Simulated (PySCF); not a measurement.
# C3H11GeN: runs on many settings, part 2 of 2

PySCF 2.14.0. Atoms count from 0. Earlier steps stand in the parts before.

### Step 6. J couplings: PW91/6-31G in chloroform

The job: settings as JSON, then the geometry in Å.

```
{"job": {"kind": "j", "xc": "PW91", "basis": "6-31G", "solvent": "chloroform"}, "charge": 0, "multiplicity": 1}
C      2.443069     0.124684    -0.084649
C      0.982475     0.246412     0.332763
C      0.080503    -0.677641    -0.475937
Ge    -1.816539    -0.637611     0.139701
N     -2.626333     0.987752     0.142854
H      2.559613     0.363698    -1.140009
H      3.067137     0.803750     0.492583
H      2.800498    -0.890466     0.076218
H      0.655675     1.282792     0.203010
H      0.889575     0.004177     1.395430
H      0.450188    -1.700732    -0.402751
H      0.124351    -0.402987    -1.532354
H     -2.692988    -1.491297    -0.734988
H     -1.931947    -1.107304     1.563490
H     -2.239341     1.677419     0.771828
H     -2.753538     1.426298    -0.758598
```

Level: PW91/6-31G indirect spin-spin coupling, non-relativistic, IEF-PCM chloroform.

The program printed:

```text
coarse grid: 55272 points
cycle   1  E = -2252.2307752062  dE = -3.797e-01  |g| = 7.195e-01  |ddm| = 3.438e+00
cycle   2  E = -2251.9624449914  dE =  2.683e-01  |g| = 1.244e+00  |ddm| = 2.088e+00
cycle   3  E = -2252.3591894055  dE = -3.967e-01  |g| = 1.321e-01  |ddm| = 1.456e+00
cycle   4  E = -2252.3630840888  dE = -3.895e-03  |g| = 4.954e-02  |ddm| = 1.837e-01
cycle   5  E = -2252.3637038883  dE = -6.198e-04  |g| = 1.049e-02  |ddm| = 6.445e-02
cycle   6  E = -2252.3637308096  dE = -2.692e-05  |g| = 4.112e-03  |ddm| = 1.503e-02
cycle   7  E = -2252.3637354260  dE = -4.616e-06  |g| = 3.963e-04  |ddm| = 4.530e-03
final grid: 116752 points
cycle   8  E = -2252.3636652850  dE = -1.782e-08  |g| = 5.680e-04  |ddm| = 1.727e-03
cycle   9  E = -2252.3636651102  dE =  1.748e-07  |g| = 1.043e-03  |ddm| = 1.440e-03
cycle  10  E = -2252.3636653502  dE = -2.400e-07  |g| = 1.216e-04  |ddm| = 9.873e-04
cycle  11  E = -2252.3636653528  dE = -2.594e-09  |g| = 1.541e-05  |ddm| = 1.135e-04
cycle  12  E = -2252.3636653529  dE = -6.412e-11  |g| = 3.308e-06  |ddm| = 2.010e-05
converged SCF energy = -2252.3636653529

Indirect spin-spin couplings (Hz)
  i      j    bonds     total        FC       PSO       DSO        SD
  0 C    1 C    1     42.043    41.958    -0.106     0.190         -
  0 C    2 C    2     -2.074    -1.950    -0.160     0.036         -
  0 C    5 H    1    138.494   136.653     1.098     0.743         -
  0 C    6 H    1    136.470   134.609     1.151     0.710         -
  0 C    7 H    1    138.980   137.145     1.093     0.742         -
  0 C    8 H    2     -3.526    -3.558     0.166    -0.134         -
  0 C    9 H    2     -3.477    -3.507     0.164    -0.135         -
  0 C   10 H    3      3.746     3.630     0.011     0.105         -
  0 C   11 H    3      2.402     2.316     0.021     0.065         -
  0 C   12 H    4      2.038     2.301     0.109    -0.372         -
  0 C   13 H    4     -0.210    -0.096     0.088    -0.202         -
  1 C    2 C    1     40.863    40.815    -0.227     0.276         -
  1 C    4 N    3      0.123     0.105     0.007     0.005     0.006
  1 C    5 H    2     -4.226    -4.290     0.184    -0.120         -
  1 C    6 H    2     -3.084    -3.111     0.170    -0.144         -
  1 C    7 H    2     -4.151    -4.209     0.176    -0.119         -
  1 C    8 H    1    143.163   141.145     0.926     1.093         -
  1 C    9 H    1    143.149   141.133     0.922     1.094         -
  1 C   10 H    2     -4.096    -4.291     0.158     0.037         -
  1 C   11 H    2     -3.752    -3.942     0.153     0.037         -
  1 C   12 H    3      4.878     5.475     0.119    -0.715         -
  1 C   13 H    3      0.584     0.631     0.016    -0.063         -
  2 C    4 N    2     -0.047     0.163    -0.046     0.047    -0.211
  2 C    5 H    3      2.891     2.741    -0.000     0.150         -
  2 C    6 H    3     10.841    11.024     0.145    -0.328         -
  2 C    7 H    3      2.465     2.322     0.005     0.138         -
  2 C    8 H    2     -3.191    -3.427     0.124     0.112         -
  2 C    9 H    2     -3.017    -3.244     0.112     0.115         -
  2 C   10 H    1    140.054   137.632     1.110     1.313         -
  2 C   11 H    1    141.054   138.644     1.101     1.310         -
  2 C   12 H    2     10.824    11.390     0.011    -0.576         -
  2 C   13 H    2      8.947     9.489     0.030    -0.572         -
  2 C   14 H    3     -1.312    -1.151     0.062    -0.222         -
  2 C   15 H    3     -1.237    -1.124     0.099    -0.211         -
  4 N   10 H    3     -0.987    -1.282    -0.002     0.300    -0.003
  4 N   11 H    3     -0.073    -0.126    -0.026     0.085    -0.007
  4 N   12 H    2     -5.823    -6.038    -0.029     0.225     0.019
  4 N   13 H    2     -6.006    -6.212    -0.030     0.218     0.019
  4 N   14 H    1    -65.510   -62.322    -2.379    -0.532    -0.277
  4 N   15 H    1    -65.391   -62.206    -2.383    -0.529    -0.274
  5 H    6 H    2    -17.160   -15.745     1.080    -2.495         -
  5 H    7 H    2    -16.750   -15.403     1.036    -2.383         -
  5 H    8 H    3      3.365     3.554     0.111    -0.299         -
  5 H    9 H    3     12.055    13.652     1.038    -2.634         -
  5 H   10 H    4     -0.241    -0.192     0.061    -0.110         -
  5 H   11 H    4      0.665    -0.250    -0.623     1.538         -
  5 H   12 H    5     -0.938    -0.158     0.279    -1.059         -
  5 H   13 H    5     -0.563     0.267     0.386    -1.216         -
  5 H   14 H    6     -0.191     0.002     0.150    -0.342         -
  5 H   15 H    6     -0.152    -0.004     0.078    -0.225         -
  6 H    7 H    2    -17.149   -15.734     1.079    -2.494         -
  6 H    8 H    3      3.090     3.251     0.067    -0.228         -
  6 H    9 H    3      2.759     2.952     0.095    -0.288         -
  6 H   10 H    4     -0.873    -0.130     0.576    -1.320         -
  6 H   11 H    4     -0.998    -0.274     0.564    -1.288         -
  6 H   12 H    5     -0.266     0.811     0.410    -1.488         -
  6 H   13 H    5     -0.286     0.115     0.272    -0.672         -
  6 H   15 H    6     -0.402    -0.029     0.220    -0.593         -
  7 H    8 H    3     11.805    13.403     1.034    -2.632         -
  7 H    9 H    3      3.816     3.962     0.087    -0.233         -
  7 H   10 H    4      0.694    -0.295    -0.668     1.657         -
  7 H   11 H    4     -0.367    -0.175     0.171    -0.362         -
  7 H   12 H    5     -0.890    -0.062     0.280    -1.108         -
  7 H   13 H    5     -0.252     0.007     0.153    -0.412         -
  7 H   14 H    6     -0.419    -0.011     0.278    -0.686         -
  7 H   15 H    6     -0.602    -0.020     0.308    -0.889         -
  8 H    9 H    2    -16.229   -15.668     0.872    -1.433         -
  8 H   10 H    3     12.469    13.852     0.993    -2.375         -
  8 H   11 H    3      4.402     4.147    -0.013     0.268         -
  8 H   12 H    4     -2.388    -0.116     0.457    -2.728         -
  8 H   13 H    4     -0.832    -0.042     0.173    -0.963         -
  8 H   14 H    5      1.370     0.059    -0.679     1.990         -
  8 H   15 H    5      0.294     0.006    -0.260     0.548         -
  9 H   10 H    3      2.894     2.771     0.081     0.042         -
  9 H   11 H    3     12.276    13.654     0.995    -2.372         -
  9 H   12 H    4     -2.120     0.359     0.476    -2.955         -
  9 H   13 H    4      1.059    -0.001    -0.469     1.529         -
  9 H   14 H    5      0.449    -0.001    -0.237     0.687         -
  9 H   15 H    5     -0.851     0.011     0.296    -1.159         -
 10 H   11 H    2    -16.996   -16.824     0.853    -1.025         -
 10 H   12 H    3     -1.594    -0.873     0.105    -0.826         -
 10 H   13 H    3     -1.191    -0.553     0.084    -0.721         -
 10 H   14 H    4     -1.752    -0.222     0.481    -2.011         -
 10 H   15 H    4     -1.778    -0.267     0.481    -1.992         -
 11 H   12 H    3     -0.686    -0.155     0.037    -0.568         -
 11 H   13 H    3      4.746     7.923     0.726    -3.903         -
 11 H   14 H    4     -0.625     0.123     0.220    -0.968         -
 11 H   15 H    4      0.198     0.007    -0.176     0.367         -
 12 H   13 H    2      1.319     5.266     0.487    -4.434         -
 12 H   14 H    3      7.971    11.674     0.802    -4.505         -
 12 H   15 H    3     -0.208     0.446     0.054    -0.709         -
 13 H   14 H    3     -0.151     0.466     0.030    -0.647         -
 13 H   15 H    3      8.061    11.744     0.801    -4.484         -
 14 H   15 H    2    -10.031    -8.823     2.054    -3.261         -
```

Wall time 26 s (1 thread, shared host).

The basis is not made for couplings: without tight functions at the nuclei these values are rough.

In short: J(C1,H8) 143.2 Hz, J(C2,H10) 140.6 Hz, J(C0,H5) 138.0 Hz (means over like pairs).

### Step 7. Side by side: spin-spin couplings

Couplings (Hz), each a mean over the pairs like the one named, with basis size and wall time:

```
                             run  C0–H5  C2–H10  C1–H8  N4–H14  C0–C1  C1–C2  H10–H11  functions  time
PBE0/def2-SVP in tetrahydrofuran  164.8   164.4  161.3   -86.4   81.7   81.3    -12.9        143  61 s
        PW91/6-31G in chloroform  138.0   140.6  143.2   -65.5   42.0   40.9    -17.0         85  26 s
```

### Step 8. Side by side: NMR shifts

Isotropic shieldings (ppm) of some atoms, chosen among heavy atoms and hydrogens apart, means over like atoms, with basis size and wall time:

```
                            run     C2     C1     C0    H12     H5   Ge3     N4  functions     time
B3LYP/6-31G* in dichloromethane  166.6  170.1  173.1  27.85  31.43  1559  265.0        110     30 s
                PBE/aug-cc-pVDZ  165.1  168.7  174.1  26.85  30.61  1533  266.7        227  2.2 min
             CAM-B3LYP/6-311G**  162.6  165.6  168.3  27.50  31.06  1383  276.6        182  1.7 min
```

### Step 9. Summary of results

The summary covers parts 1 to 2.

| quantity | value |
| --- | --- |
| largest coupling of the table (PBE0/def2-SVP) | ¹J(C,H) C0–H5, 164.8 Hz |
| shieldings of C, H (B3LYP/6-31G*, dichloromethane, a mean where the table joins atoms) | C2 166.6, C1 170.1, C0 173.1, H12 27.9, H8 30.8, H5 31.4, H10 31.6, H14 32.8 ppm and more |
| range of J(C0,H5), mean over like pairs | 138.0 to 164.8 Hz |
| range of the shielding of Ge3 | 1383 to 1559 ppm |

**Reading.** Single values in the summary come from the first run of each kind that ended normally (PBE0/def2-SVP; B3LYP/6-31G*), which need not be the best level. Of the pairs tabulated at PBE0/def2-SVP, C0–H5 (mean over like pairs) couples most strongly (164.8 Hz; Fermi contact 163.2 Hz). Couplings across rotatable bonds belong to this one conformer; where others are populated, the observed values are averages, and the simulated multiplets take (2 J gauche + J anti)/3 across rotating chain bonds. At B3LYP/6-31G*: Shielding is most anisotropic at Ge3 (span 262 ppm, paramagnetic term -1199 ppm). The coupling C0–H5, as a mean over pairs of its kind, runs from 138.0 Hz (PW91/6-31G in chloroform) to 164.8 Hz (PBE0/def2-SVP in tetrahydrofuran). In ppm, Ge3 moves most: its shielding spreads over 176 ppm, from 1383 (CAM-B3LYP/6-311G**) to 1559 (B3LYP/6-31G* in dichloromethane). Spin-orbit coupling is left out, which matters for shieldings and couplings at and beside the heavy atoms. Couplings from bases without tight functions are rough.
